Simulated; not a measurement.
# Ho2PbC: a trial structure relaxed

Aim: relax a trial structure of Ho2PbC and see where it ends.

Computed with an electronic-structure code (DFT PBE, scalar-relativistic, plane waves, PAW; 4f electrons in the core of a trivalent norm-conserving potential, unless a step's input says otherwise).

## 1. The system as given

It takes space group P6/mmm (No. 191, hexagonal). Conventional cell: a = 5.064 Å, b = 5.064 Å, c = 4.850 Å, α = 90.00°, β = 90.00°, γ = 120.00°. Around Ho (site symmetry -6m2) lie 3 Ho at 2.92 Å and 3 Pb at 2.92 Å. Around Pb (site symmetry 6/mmm) lie 2 C at 2.42 Å. Around C (site symmetry 6/mmm) lie 2 Pb at 2.42 Å.

Coordinates:

```
CELL_PARAMETERS angstrom
5.06363 0.00000 0.00000
-2.53181 4.38523 0.00000
0.00000 0.00000 4.84978
ATOMIC_POSITIONS crystal
Ho 0.33333 0.66667 0.00000
Ho 0.66667 0.33333 0.00000
Pb 0.00000 0.00000 0.00000
C 0.00000 0.00000 0.50000
```

A structure generator made this guess: random cell by space group and Wyckoff sites (P6/mmm, No. 191). The dimensions are guesses.

## 2. A first look at the guess

Input file input.yaml:

```yaml
crystal:
  lattice:
    - [5.06362501, 0.0, 0.0]
    - [-2.53181251, 4.3852279, 0.0]
    - [0.0, 0.0, 4.84977868]
  atoms:
    - { symbol: Ho, position: [0.33333333, 0.66666667, 0.0] }
    - { symbol: Ho, position: [0.66666667, 0.33333333, 0.0] }
    - { symbol: Pb, position: [0.0, 0.0, 0.0] }
    - { symbol: C, position: [0.0, 0.0, 0.5] }
basis:
  ecutwfc: 690
kpoints:
  mp_grid: { grid: [6, 6, 4] }
hamiltonian:
  xc: pbe
  pseudopotentials:
    kind: paw
    paw: { Ho: "pseudopotentials/pbe/nc/lanthanide_3plus/Ho.nc.paw" }
scf:
  occupations: { method: gaussian, width: 0.1 }
  lower_state_search: "off"
output:
  forces: true
  stress: true
  eigenvalues: true
```

Launch:

```console
$ dft run input.yaml --threads 1 --pin off --max-ram 2560MiB --backend cpu --events-out ev --progress --plain --runs-dir out
```

The log of the run, shortened:

```text
[...]
SCF converged after 10 iterations
Free energy (F): -14552.496568 eV
[...]
E sigma→0 (E₀):  -14552.488565 eV
Entropy (-TS):   -0.016006 eV (-4.002 meV/atom)
Fermi energy:    9.124110 eV
[...]
--- Forces (eV/Å), atoms counted from 1 ---
  atom   1  Ho    -0.00000000    -0.00000000    -0.00000000
  atom   2  Ho     0.00000000     0.00000000     0.00000000
  atom   3  Pb     0.00000000    -0.00000000     0.00000000
  atom   4  C     -0.00000000     0.00000000     0.00000000
[...]
--- Stress (GPa, compression-positive) ---
       15.952334       0.000000      -0.000000
        0.000000      15.952334      -0.000000
       -0.000000      -0.000000      -4.922671
  P = ⅓ Tr σ = 8.9940 GPa (89.940 kbar)
--- Band table (eV; the first three rows and the last of 21) ---
  k-point 0: bands = ["-40.4966", "-40.2608", "-15.9271", "-15.9271", "-15.4501", "-15.1365", "-14.8104", "-14.8104", "-7.6909", "-7.5722", "-7.5722", "-7.4842", "-7.4842", "-1.9423", "3.0763", "5.7971", "6.3687", "6.3687", "8.3873", "9.9114", "9.9114", "9.9203", "9.9204", "10.8082"]
[...]
```

Run time: 15 s. Hardware: 1 thread of Intel Xeon at 2.50GHz (Skylake/Cascade Lake), shared host; peak memory 0.46 GiB.

The probe gives pressure 9.0 GPa, largest force 0.00 eV/Å, gap on this mesh none (metal). A cheap, loose relaxation comes first.

(Part 1 of 3 ends here.)
